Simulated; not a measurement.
# BeNi3: one candidate structure

Aim: relax BeNi3 from this start, BiF3 (D0_3) type (Fm-3m, No. 225), and see where it ends.

Computed with an electronic-structure code (DFT PBE, scalar-relativistic, plane waves, PAW, unless a step's input says otherwise).

1 further run of the same task is left out (it didn't finish).

### Step 1. The system as given

The structure is cubic, space group Fm-3m (No. 225). The conventional cell has a = 5.551 Å, b = 5.551 Å, c = 5.551 Å, α = 90.00°, β = 90.00°, γ = 90.00°. Be (site symmetry m-3m) is surrounded by 8 Ni at 2.40 Å. Around Ni (site symmetry m-3m) lie 8 Ni at 2.40 Å. Ni (site symmetry -43m) is surrounded by 4 Be at 2.40 Å and 4 Ni at 2.40 Å.

Coordinates:

```
CELL_PARAMETERS angstrom
0.00000 2.77544 2.77544
2.77544 0.00000 2.77544
2.77544 2.77544 0.00000
ATOMIC_POSITIONS crystal
Be 0.00000 0.00000 0.00000
Ni 0.50000 0.50000 0.50000
Ni 0.25000 0.25000 0.25000
Ni 0.75000 0.75000 0.75000
```

### Step 2. Probe: one point at the start

input.yaml

```yaml
crystal:
  lattice:
    - [0.0, 2.7754403861, 2.7754403861]
    - [2.7754403861, 0.0, 2.7754403861]
    - [2.7754403861, 2.7754403861, 0.0]
  atoms:
    - { symbol: Be, position: [0.0, 0.0, 0.0] }
    - { symbol: Ni, position: [0.5, 0.5, 0.5], spin: 2.0 }
    - { symbol: Ni, position: [0.25, 0.25, 0.25], spin: 2.0 }
    - { symbol: Ni, position: [0.75, 0.75, 0.75], spin: 2.0 }
basis:
  ecutwfc: 420
kpoints:
  mp_grid: { grid: [6, 6, 6] }
hamiltonian:
  xc: pbe
scf:
  occupations: { method: gaussian, width: 0.1 }
  lower_state_search: "off"
output:
  forces: true
  stress: true
  eigenvalues: true
  populations: true
magnetization:
  spin_polarized: true
```

Run with:

```bash
dft run input.yaml --threads 1 --pin off --max-ram 2560MiB --backend cpu --events-out ev --progress --plain --runs-dir out
```

Output (excerpt; [...] marks lines left out):

```text
Warning: RAYON_NUM_THREADS=1 ignored (pool sized by the plan → 1); use --threads N
[...]
Pseudopotentials: kind: paw
Pseudopotential: Be, paw, valence charge 2, recommended cutoff 420 eV (normal), Be.paw
Pseudopotential: Ni, paw, valence charge 18, recommended cutoff 420 eV (normal), Ni.paw
Functional definition: PBE
[...]
Crystal: 4 atoms, lattice volume = 42.759 Å³
Basis set: ecut = 420 eV, 869 PW (Γ), exchange–correlation on 54×54×54 points (8 copies of the dense FFT grid, shifted against one another)
Bands: 38, of which v1, the nominal top of the filled ones, is band 28 counted from 1 (27 counted from 0)
Symmetry: 48 space group operations
Space group: Fm-3m (ITA 225), of the structure as read, at distance tolerance 3.5e-5 Å
Magnetic group: BNS 225.116 (UNI 1618), of the structure as read, at distance tolerance 3.5e-5 Å
k-points: 16 of 216
[...]
WARN: the starting moments were not kept: the SCF closed with an absolute magnetisation of 1.5e-5 μB, where they sum to 6 μB in size (3 sites). That is at most 0.1 of that sum. Measured as dr2_m measures the in/out step, that magnetisation stands 2.1e-10 eV from none, at or under the [...]
Free energy (F): -17612.359707 eV
[...]
E sigma→0 (E₀):  -17612.350905 eV
Entropy (-TS):   -0.017605 eV (-4.401 meV/atom)
Fermi energy:    14.862317 eV
[...]
--- Forces (eV/Å), atoms counted from 1 ---
  atom   1  Be    -0.00000000     0.00000000    -0.00000000
  atom   2  Ni     0.00000000    -0.00000000    -0.00000000
  atom   3  Ni     0.00000000    -0.00000000     0.00000000
  atom   4  Ni     0.00000000     0.00000000     0.00000000
[...]
--- Stress (GPa, compression-positive) ---
       -9.427305      -0.000000      -0.000000
       -0.000000      -9.427305      -0.000000
        0.000000       0.000000      -9.427305
  P = ⅓ Tr σ = -9.4273 GPa (-94.273 kbar)
--- Band table (eV; the first three rows and the last of 32) ---
[...]
--- Löwdin populations: 4 sites ---
  site symbol       q [e]    m [muB]
     0     Be      1.0215     0.0000
     1     Ni     17.8796    -0.0000
     2     Ni     17.9332    -0.0000
     3     Ni     17.9332    -0.0000
  spilling = 0.022011 (of n_electrons = 56.000000)
```

It took 5.7 s on 1 thread of Intel Xeon Platinum 8375C at 2.90GHz (Ice Lake), shared host; peak memory 0.37 GiB.

By site:

| atom | Löwdin electrons |
| --- | --- |
| Be1 | 1.02 |
| Ni2 | 17.88 |
| Ni3 | 17.93 |
| Ni4 | 17.93 |

The Löwdin counts miss 1.23 of the 56 electrons, which the atomic orbitals do not span, so they are no charges.

The probe gives pressure -9.4 GPa, largest force 0.00 eV/Å, gap on this mesh none (metal). With stress or forces this large, a rough relaxation on a coarse mesh goes ahead of the careful one.

### Step 3. A loose first relaxation

input.yaml

```yaml
crystal:
  lattice:
    - [0.0, 2.7754403861, 2.7754403861]
    - [2.7754403861, 0.0, 2.7754403861]
    - [2.7754403861, 2.7754403861, 0.0]
  atoms:
    - { symbol: Be, position: [0.0, 0.0, 0.0] }
    - { symbol: Ni, position: [0.5, 0.5, 0.5] }
    - { symbol: Ni, position: [0.25, 0.25, 0.25] }
    - { symbol: Ni, position: [0.75, 0.75, 0.75] }
basis:
  ecutwfc: 420
kpoints:
  mp_grid: { grid: [6, 6, 6] }
hamiltonian:
  xc: pbe
scf:
  occupations: { method: gaussian, width: 0.1 }
  lower_state_search: "off"
output:
  forces: true
  stress: true
  eigenvalues: true
relax:
  adjacent_minimum: "off"
  f_tol: 0.04
  max_steps: 70
  cell: { stress_tol: 0.4 }
```

Run with:

```bash
dft run input.yaml --threads 1 --pin off --max-ram 2560MiB --backend cpu --events-out ev --progress --plain --runs-dir out
```

Output:

```text
Warning: RAYON_NUM_THREADS=1 ignored (pool sized by the plan → 1); use --threads N
Engine: dft, x86_64-unknown-linux-gnu
[... 4 set-up lines as earlier in the session ...]
  parameter kappa = 0.804
  parameter beta = 0.06672455060314922
  exchange = pbe_x(kappa = kappa, mu = beta*pi^2/3)
  correlation = pbe_c(beta = beta)
Crystal: 4 atoms, lattice volume = 42.759 Å³
Basis set: ecut = 420 eV, 869 PW (Γ), exchange–correlation on 54×54×54 points (8 copies of the dense FFT grid, shifted against one another)
Bands: 34, of which v1, the nominal top of the filled ones, is band 28 counted from 1 (27 counted from 0)
[... 2 set-up lines as earlier in the session ...]
k-points: 16 of 216
Non-local potential: Be, projectors of the file, l = 0: 2, l = 1: 2, l = 2: 1
Non-local potential: Ni, projectors of the file, l = 0: 3, l = 1: 2, l = 2: 3, l = 3: 1
PAW form: soft (Blöchl's): semilocal exchange-correlation on the pseudo side does not see the compensation charge
PAW one-centre angular grid: Be, 110 points (default); XC on 64 Gauss nodes
PAW one-centre angular grid: Ni, 590 points (default); XC on 64 Gauss nodes
Initial density: superposition of atomic densities (neutral atoms: chi_scale 0, normalization atom), corrected by the library's trained network
Initial wavefunctions: pseudopotential atomic-orbital guess
Functional: x = pbe(κ = 0.804, μ = 0.2195149727645171), c = pbe(β = 0.06672455060314922)
SCF iter   1: F=—  HF=-17612.362935 eV  |F-HF|=—  |Δ(HF+E_count)|=         —  Δρ=1.08e-2  dr2=2.87e-2  ethr=1.77e-3  ⟨swp⟩=5.1  Hψ=1989  notcnv=0  defer=2
preconditioner: auto → none  [insulator: Δε(μ)=0.114 eV  Ē_g=6.886 eV  σ=0.100 eV  W_gap=0.57  n_scr=14 (ndim 8)  ℏωp=32.1 eV  f_vac=0.001  D(μ)=3.52/eV (n_scr^D=50)  ε∞_Penn≈22.8]
SCF iter   2: F=—  HF=-17612.360046 eV  |F-HF|=—  |Δ(HF+E_count)|=   2.89e-3  Δρ=4.26e-3  dr2=3.86e-3  ethr=5.12e-5  ⟨swp⟩=1.9  Hψ=731  notcnv=0  defer=2
SCF iter   3: F=—  HF=-17612.359696 eV  |F-HF|=—  |Δ(HF+E_count)|=   3.51e-4  Δρ=4.40e-4  dr2=3.02e-5  ethr=6.88e-6  ⟨swp⟩=1.2  Hψ=535  notcnv=0  defer=2
SCF iter   4: F=—  HF=-17612.359707 eV  |F-HF|=—  |Δ(HF+E_count)|=   1.12e-5  Δρ=7.74e-5  dr2=1.20e-6  ethr=5.40e-8  ⟨swp⟩=2.1  Hψ=919  notcnv=0  defer=3
iter 5 did not close the SCF: its close was put off for the readings that it lacked (scf_convergence_deferred on its scf_iter line)
SCF iter   5: F=-17612.359707 eV  HF=-17612.359707 eV  |F-HF|=8.12e-8  |Δ(HF+E_count)|=   4.03e-8  Δρ=1.95e-5  dr2=8.72e-8  ethr=2.15e-9  ⟨swp⟩=2.1  Hψ=908  notcnv=0  defer=3
SCF iter   6: F=-17612.359707 eV  HF=-17612.359707 eV  |F-HF|=7.42e-10  |Δ(HF+E_count)|=  8.55e-10  Δρ=3.14e-6  dr2=2.08e-9  ethr=1.56e-10  ⟨swp⟩=6.2  Hψ=2361  notcnv=0
SCF 1 converged in 6 iterations: F = -17612.359707 eV  dr2 = 2.08e-9
relax step   1: F+E_penalty+E_count = -17612.35970700 eV  Δ(F+E_penalty+E_count) = +0.000e0 eV  max|allowed force component| = 1.850e-17 eV/Å  Δτ_max = 0.0000 Å  P = -9.427 GPa  Ω = 42.759 Å³  (6 SCF iters, dr2 threshold 1.00e-7 eV, accepted)
Crystal: 4 atoms, lattice volume = 41.391 Å³
Initial density: handed on by an earlier stage of this run
Initial wavefunctions: those handed on with the density
iter 1 solved again at ethr=1.86e-5 eV; its pass at ethr=3.10e-3 eV (dr2=1.04e-2 eV) is discarded
SCF iter   1: F=—  HF=-17612.421102 eV  |F-HF|=—  |Δ(HF+E_count)|=         —  Δρ=5.98e-3  dr2=1.05e-2  ethr=1.86e-5  ⟨swp⟩=1.4  Hψ=2619  notcnv=0
preconditioner: auto → none  [insulator: Δε(μ)=0.118 eV  Ē_g=7.098 eV  σ=0.100 eV  W_gap=0.58  n_scr=14 (ndim 8)  ℏωp=32.6 eV  f_vac=0.001  D(μ)=3.27/eV (n_scr^D=26)  ε∞_Penn≈22.2]
SCF iter   2: F=—  HF=-17612.419494 eV  |F-HF|=—  |Δ(HF+E_count)|=   1.61e-3  Δρ=1.02e-3  dr2=3.64e-4  ethr=1.86e-5  ⟨swp⟩=1.4  Hψ=557  notcnv=0
SCF iter   3: F=—  HF=-17612.419439 eV  |F-HF|=—  |Δ(HF+E_count)|=   5.40e-5  Δρ=2.17e-4  dr2=1.51e-5  ethr=6.50e-7  ⟨swp⟩=1.8  Hψ=687  notcnv=0
iter 4 did not close the SCF: its close was put off for the readings that it lacked (scf_convergence_deferred on its scf_iter line)
SCF iter   4: F=-17612.419437 eV  HF=-17612.419437 eV  |F-HF|=3.86e-7  |Δ(HF+E_count)|=   2.43e-6  Δρ=4.36e-5  dr2=4.00e-7  ethr=2.69e-8  ⟨swp⟩=1.9  Hψ=693  notcnv=0
iter 5 did not close the SCF: its close was put off for the readings that it lacked (scf_convergence_deferred on its scf_iter line)
SCF iter   5: F=-17612.419437 eV  HF=-17612.419437 eV  |F-HF|=4.29e-10  |Δ(HF+E_count)|=   2.51e-9  Δρ=5.39e-6  dr2=2.84e-9  ethr=7.14e-10  ⟨swp⟩=2.1  Hψ=857  notcnv=0
SCF iter   6: F=-17612.419437 eV  HF=-17612.419437 eV  |F-HF|=1.35e-10  |Δ(HF+E_count)|=   3.10e-9  Δρ=1.63e-6  dr2=3.30e-10  ethr=5.07e-12  ⟨swp⟩=2.2  Hψ=1801  notcnv=0
SCF 2 converged in 6 iterations: F = -17612.419437 eV  dr2 = 3.30e-10
relax step   2: F+E_penalty+E_count = -17612.41943705 eV  Δ(F+E_penalty+E_count) = -5.973e-2 eV  max|allowed force component| = 2.267e-16 eV/Å  Δτ_max = 0.0000 Å  P = -4.296 GPa  Ω = 41.391 Å³  energy of the carried Pulay correction = +4.590e-4 eV  (6 SCF iters, dr2 threshold 4.00e-7 eV, accepted)
Crystal: 4 atoms, lattice volume = 40.312 Å³
Basis set: ecut = 420 eV, 749 PW (Γ), exchange–correlation on 54×54×54 points (8 copies of the dense FFT grid, shifted against one another)
iter 1 solved again at ethr=1.24e-5 eV; its pass at ethr=3.10e-3 eV (dr2=6.97e-3 eV) is discarded
SCF iter   1: F=—  HF=-17612.434144 eV  |F-HF|=—  |Δ(HF+E_count)|=         —  Δρ=4.93e-3  dr2=7.01e-3  ethr=1.24e-5  ⟨swp⟩=1.4  Hψ=2618  notcnv=0
preconditioner: auto → none  [insulator: Δε(μ)=0.123 eV  Ē_g=7.281 eV  σ=0.100 eV  W_gap=0.60  n_scr=14 (ndim 8)  ℏωp=33.1 eV  f_vac=0.001  D(μ)=3.08/eV (n_scr^D=26)  ε∞_Penn≈21.6]
SCF iter   2: F=—  HF=-17612.433059 eV  |F-HF|=—  |Δ(HF+E_count)|=   1.09e-3  Δρ=8.26e-4  dr2=2.38e-4  ethr=1.24e-5  ⟨swp⟩=1.5  Hψ=585  notcnv=0
SCF iter   3: F=—  HF=-17612.433013 eV  |F-HF|=—  |Δ(HF+E_count)|=   4.56e-5  Δρ=1.78e-4  dr2=1.00e-5  ethr=4.25e-7  ⟨swp⟩=2.0  Hψ=777  notcnv=0
iter 4 did not close the SCF: its close was put off for the readings that it lacked (scf_convergence_deferred on its scf_iter line)
SCF iter   4: F=-17612.433011 eV  HF=-17612.433012 eV  |F-HF|=2.35e-7  |Δ(HF+E_count)|=   1.50e-6  Δρ=3.72e-5  dr2=2.94e-7  ethr=1.79e-8  ⟨swp⟩=1.8  Hψ=677  notcnv=0
iter 5 did not close the SCF: its close was put off for the readings that it lacked (scf_convergence_deferred on its scf_iter line)
SCF iter   5: F=-17612.433012 eV  HF=-17612.433012 eV  |F-HF|=1.67e-10  |Δ(HF+E_count)|=   1.63e-8  Δρ=4.41e-6  dr2=1.76e-9  ethr=5.25e-10  ⟨swp⟩=2.2  Hψ=878  notcnv=0
SCF iter   6: F=-17612.433012 eV  HF=-17612.433012 eV  |F-HF|=2.76e-10  |Δ(HF+E_count)|=   2.01e-9  Δρ=1.55e-6  dr2=4.54e-10  ethr=3.14e-12  ⟨swp⟩=2.4  Hψ=1794  notcnv=0
SCF 3 converged in 6 iterations: F = -17612.433012 eV  dr2 = 4.54e-10
relax step   3: F+E_penalty+E_count = -17612.43301155 eV  Δ(F+E_penalty+E_count) = -1.357e-2 eV  max|allowed force component| = 2.706e-16 eV/Å  Δτ_max = 0.0000 Å  P = +0.496 GPa  Ω = 40.312 Å³  energy of the carried Pulay correction = +8.319e-4 eV  (6 SCF iters, dr2 threshold 4.00e-7 eV, accepted)
Crystal: 4 atoms, lattice volume = 40.416 Å³
iter 1 solved again at ethr=1.28e-7 eV; its pass at ethr=3.10e-3 eV (dr2=7.18e-5 eV) is discarded
SCF iter   1: F=—  HF=-17612.433132 eV  |F-HF|=—  |Δ(HF+E_count)|=         —  Δρ=4.89e-4  dr2=6.98e-5  ethr=1.28e-7  ⟨swp⟩=2.1  Hψ=2272  notcnv=0
preconditioner: auto → none  [insulator: Δε(μ)=0.123 eV  Ē_g=7.278 eV  σ=0.100 eV  W_gap=0.60  n_scr=14 (ndim 8)  ℏωp=33.0 eV  f_vac=0.001  D(μ)=3.09/eV (n_scr^D=26)  ε∞_Penn≈21.6]
SCF iter   2: F=—  HF=-17612.433137 eV  |F-HF|=—  |Δ(HF+E_count)|=   4.39e-6  Δρ=9.13e-5  dr2=2.85e-6  ethr=1.25e-7  ⟨swp⟩=1.3  Hψ=553  notcnv=0
iter 3 did not close the SCF: its close was put off for the readings that it lacked (scf_convergence_deferred on its scf_iter line)
SCF iter   3: F=-17612.433136 eV  HF=-17612.433136 eV  |F-HF|=5.67e-8  |Δ(HF+E_count)|=   3.61e-7  Δρ=1.40e-5  dr2=6.03e-8  ethr=5.09e-9  ⟨swp⟩=1.9  Hψ=654  notcnv=0
iter 4 did not close the SCF: its close was put off for the readings that it lacked (scf_convergence_deferred on its scf_iter line)
SCF iter   4: F=-17612.433136 eV  HF=-17612.433136 eV  |F-HF|=2.05e-9  |Δ(HF+E_count)|=   7.57e-9  Δρ=2.95e-6  dr2=2.01e-9  ethr=1.08e-10  ⟨swp⟩=2.3  Hψ=969  notcnv=0
iter 5 did not close the SCF: its close was put off for the readings that it lacked (scf_convergence_deferred on its scf_iter line)
SCF iter   5: F=-17612.433136 eV  HF=-17612.433136 eV  |F-HF|=1.42e-10  |Δ(HF+E_count)|=  2.55e-11  Δρ=9.12e-7  dr2=1.62e-10  ethr=3.58e-12  ⟨swp⟩=2.1  Hψ=823  notcnv=0
SCF iter   6: F=-17612.433136 eV  HF=-17612.433136 eV  |F-HF|=1.46e-11  |Δ(HF+E_count)|=  7.28e-12  Δρ=1.91e-7  dr2=8.56e-12  ethr=1.00e-12  ⟨swp⟩=1.6  Hψ=1263  notcnv=0
SCF 4 converged in 6 iterations: F = -17612.433136 eV  dr2 = 8.56e-12
relax step   4: F+E_penalty+E_count = -17612.43313640 eV  Δ(F+E_penalty+E_count) = -1.248e-4 eV  max|allowed force component| = 3.331e-16 eV/Å  Δτ_max = 0.0000 Å  P = +0.002 GPa  Ω = 40.416 Å³  energy of the carried Pulay correction = +7.955e-4 eV  (6 SCF iters, dr2 threshold 4.00e-7 eV, accepted)
Initial wavefunctions: pseudopotential atomic-orbital guess (no wavefunctions were taken with the density)
iter 1 solved again at ethr=1.08e-7 eV; its pass at ethr=3.10e-3 eV (dr2=6.04e-5 eV) is discarded
SCF iter   1: F=—  HF=-17612.432094 eV  |F-HF|=—  |Δ(HF+E_count)|=         —  Δρ=9.28e-5  dr2=7.58e-7  ethr=1.08e-7  ⟨swp⟩=3.4  Hψ=3486  notcnv=0
preconditioner: auto → none  [insulator: Δε(μ)=0.123 eV  Ē_g=7.277 eV  σ=0.100 eV  W_gap=0.60  n_scr=14 (ndim 8)  ℏωp=33.0 eV  f_vac=0.001  D(μ)=3.09/eV (n_scr^D=26)  ε∞_Penn≈21.6]
SCF iter   2: F=—  HF=-17612.432107 eV  |F-HF|=—  |Δ(HF+E_count)|=   1.33e-5  Δρ=8.08e-5  dr2=1.11e-6  ethr=1.35e-9  ⟨swp⟩=2.1  Hψ=1000  notcnv=0
SCF iter   3: F=—  HF=-17612.432107 eV  |F-HF|=—  |Δ(HF+E_count)|=   5.95e-8  Δρ=2.75e-5  dr2=1.71e-7  ethr=1.35e-9  ⟨swp⟩=2.0  Hψ=731  notcnv=0
iter 4 did not close the SCF: its close was put off for the readings that it lacked (scf_convergence_deferred on its scf_iter line)
SCF iter   4: F=-17612.432107 eV  HF=-17612.432107 eV  |F-HF|=8.91e-10  |Δ(HF+E_count)|=   3.31e-8  Δρ=3.85e-6  dr2=2.53e-9  ethr=3.05e-10  ⟨swp⟩=2.0  Hψ=762  notcnv=0
iter 5 did not close the SCF: its close was put off for the readings that it lacked (scf_convergence_deferred on its scf_iter line)
SCF iter   5: F=-17612.432107 eV  HF=-17612.432107 eV  |F-HF|=2.18e-11  |Δ(HF+E_count)|=   1.83e-9  Δρ=3.68e-7  dr2=1.92e-11  ethr=4.51e-12  ⟨swp⟩=2.7  Hψ=988  notcnv=0
SCF iter   6: F=-17612.432107 eV  HF=-17612.432107 eV  |F-HF|=0.00e0  |Δ(HF+E_count)|=  2.18e-11  Δρ=2.62e-8  dr2=1.18e-13  ethr=1.00e-12  ⟨swp⟩=2.6  Hψ=1657  notcnv=0
SCF 5 converged in 6 iterations: F = -17612.432107 eV  dr2 = 1.18e-13
relax step   5: F+E_penalty+E_count = -17612.43210725 eV  Δ(F+E_penalty+E_count) = +1.029e-3 eV  max|allowed force component| = 3.053e-16 eV/Å  Δτ_max = 0.0000 Å  P = +0.038 GPa  Ω = 40.416 Å³  stress off target by 3.85e-2 GPa  SCF on the basis re-selected at this cell (its energy is not comparable with the rows above)  (6 SCF iters)
basis re-selected at this cell: Δ(F+E_penalty+E_count) = +1.029e-3 eV, ΔP = +0.037 GPa vs the last step (what re-selecting the basis moved, of the pressure what is left beyond the Pulay correction that the steps carried, after the strain that the cell walked since its last selection, with what the two solves' SCF thresholds leave and, on support functions, any second-order correction that the steps lacked; it is no measure of the basis error at this ecutwfc). This SCF's stress stands 3.85e-2 GPa from its target on what of the cell is left free (relax.cell.stress_tol is 4.00e-1 GPa) and its largest allowed force component is 3.05e-16 eV/Å (relax.f_tol is 4.00e-2 eV/Å): within both
SCF converged after 6 iterations
Free energy (F): -17612.432107 eV
Harris-Foulkes:  -17612.432107 eV  (|F-HF|=0.00e0)
Internal energy: -17612.416644 eV  (E = F + TS)
E sigma→0 (E₀):  -17612.424376 eV
Entropy (-TS):   -0.015463 eV (-3.866 meV/atom)
Fermi energy:    15.973600 eV
--- Per-component energies (eV) ---
  E_band       = -933.934622
  E_kinetic    = 869.532332
  E_local      = -11598.264303  (includes V_loc(G=0)·N_el)
  E_nonlocal   = 1912.739259
  E_hartree    = 4906.248605
  E_xc         = -274.626858
  E_vxc        = -349.509855  (∫ρ·V_xc dr)
  E_paw        = -4950.647701  (= ΣΔE_a)
  E_vpaw       = -1580.930831  (= ΣTr[D̂ρ^β])
  E_aug_tail   = 0.001602  (compensation charges beyond the density's cutoff)
  E_ewald      = -8477.399581
  E_smearing   = -0.015463  (= −TS)
  E_closure    = 0.000000  (closes the sum)
  Σ components = -17612.432107   (vs F -17612.432107, Δ=0.00e0)
--- Forces (eV/Å), atoms counted from 1 ---
  atom   1  Be    -0.00000000     0.00000000    -0.00000000
  atom   2  Ni     0.00000000    -0.00000000     0.00000000
  atom   3  Ni    -0.00000000    -0.00000000    -0.00000000
  atom   4  Ni     0.00000000     0.00000000     0.00000000
  max |Σ_I F_I| component: 3.70e-17 eV/Å
--- Stress (GPa, compression-positive) ---
        0.038469       0.000000       0.000000
        0.000000       0.038469       0.000000
        0.000000       0.000000       0.038469
  P = ⅓ Tr σ = 0.0385 GPa (0.385 kbar)
--- Band table (eV; the first three rows and the last of 16) ---
  k-point 0: bands = ["-86.9698", "-86.9437", "-86.8911", "-47.4000", "-47.4000", "-47.4000", "-47.3676", "-47.3676", "-47.3676", "-47.2446", "-47.2446", "-47.2446", "6.6870", "12.4910", "12.4910", "12.6598", "12.6598", "12.6598", "13.5798", "13.5798", "13.5798", "15.4768", "15.4768", "15.4768", "15.5988", "15.5988", "15.7059", "15.7059", "21.8816", "21.8816", "21.8816", "23.3444", "23.3444", "23.3444"]
  k-point 1: bands = ["-86.9668", "-86.9443", "-86.8936", "-47.4096", "-47.4082", "-47.4082", "-47.3612", "-47.3612", "-47.3504", "-47.2527", "-47.2430", "-47.2430", "7.1049", "12.4111", "12.4111", "12.5277", "12.9589", "12.9589", "13.5522", "13.5570", "13.5570", "15.0931", "15.2208", "15.2208", "15.5681", "15.5681", "15.7715", "15.7715", "19.6264", "21.3827", "21.3827", "23.4528", "23.5375", "23.5375"]
  k-point 2: bands = ["-86.9594", "-86.9462", "-86.8990", "-47.4197", "-47.4197", "-47.4094", "-47.3531", "-47.3531", "-47.3417", "-47.2625", "-47.2396", "-47.2396", "8.3034", "11.8362", "12.4919", "12.4919", "13.2356", "13.2356", "13.2591", "13.6779", "13.6779", "14.7237", "14.7658", "14.7658", "15.5264", "15.5264", "15.7471", "15.7471", "17.0901", "21.0228", "21.0228", "22.5774", "22.5774", "23.5001"]
  k-point 15: bands = ["-86.9493", "-86.9477", "-86.9077", "-47.4525", "-47.4312", "-47.3807", "-47.3742", "-47.3280", "-47.3262", "-47.2717", "-47.2421", "-47.2329", "11.0254", "11.0710", "11.8461", "12.1615", "13.3959", "13.4643", "13.5635", "13.9650", "14.0717", "14.2890", "14.8729", "14.9570", "15.4563", "15.6146", "15.7396", "15.8463", "16.0858", "16.2923", "16.3861", "23.3258", "23.6912", "26.6374"]
--- Relaxed structure (4 steps of the walk, 4 accepted, 1 SCFs on fresh bases) ---
  F+E_penalty+E_count = -17612.43210725 eV   max|allowed force component| = 3.053e-16 eV/Å   (the final SCF, on the basis selected at the relaxed cell)
  cell:  # Å, volume = 40.4156 Å³
    - [4.649526994284117e-34, 2.723786507291847, 2.723786507291847]
    - [2.723786507291847, 9.553822419010315e-35, 2.723786507291847]
    - [2.723786507291847, 2.723786507291847, 1.146458707401507e-34]
  atoms:
    - { symbol: Be, position: [-2.152232172974985e-34, 1.9209259444772536e-34, 1.7745524717560332e-34] }
    - { symbol: Ni, position: [0.49999999999999994, 0.49999999999999994, 0.49999999999999994] }
    - { symbol: Ni, position: [0.24999999999999997, 0.24999999999999997, 0.24999999999999997] }
    - { symbol: Ni, position: [0.75, 0.75, 0.75] }
```

Wall time 5.8 s (1 thread of Intel Xeon Platinum 8375C at 2.90GHz (Ice Lake), shared host); peak memory 0.38 GiB.

Relaxation path:

| step | E - E(step 1) (eV/cell) | largest force component (eV/Å) | pressure (GPa) | volume (Å³) |
| --- | --- | --- | --- | --- |
| 1 | 0.0000 | 0.0000 | -9.43 | 42.76 |
| 2 | -0.0597 | 0.0000 | -4.30 | 41.39 |
| 3 | -0.0733 | 0.0000 | 0.50 | 40.31 |
| 4 | -0.0734 | 0.0000 | 0.00 | 40.42 |
| 5 | -0.0724 | 0.0000 | 0.04 | 40.42 |

Step 1 is the start. Step 5 repeats the geometry before it on a plane-wave basis chosen anew for that cell, so its energy need not be comparable with the rows above.

Lengths and angles in the start's conventional setting:

|  | before | after | change |
| --- | --- | --- | --- |
| a (Å) | 5.551 | 5.448 | -1.9 % |
| b (Å) | 5.551 | 5.448 | -1.9 % |
| c (Å) | 5.551 | 5.448 | -1.9 % |
| volume (Å³/atom) | 10.69 | 10.10 | -5.5 % |
| shortest distance (Å) | 2.404 | 2.359 | -1.9 % |
| space group (0.01 Å) | Fm-3m | Fm-3m | same |

The run keeps the 48 symmetry operations of the start, so it could not have lowered the symmetry.

(Part 1 of 2 ends here.)
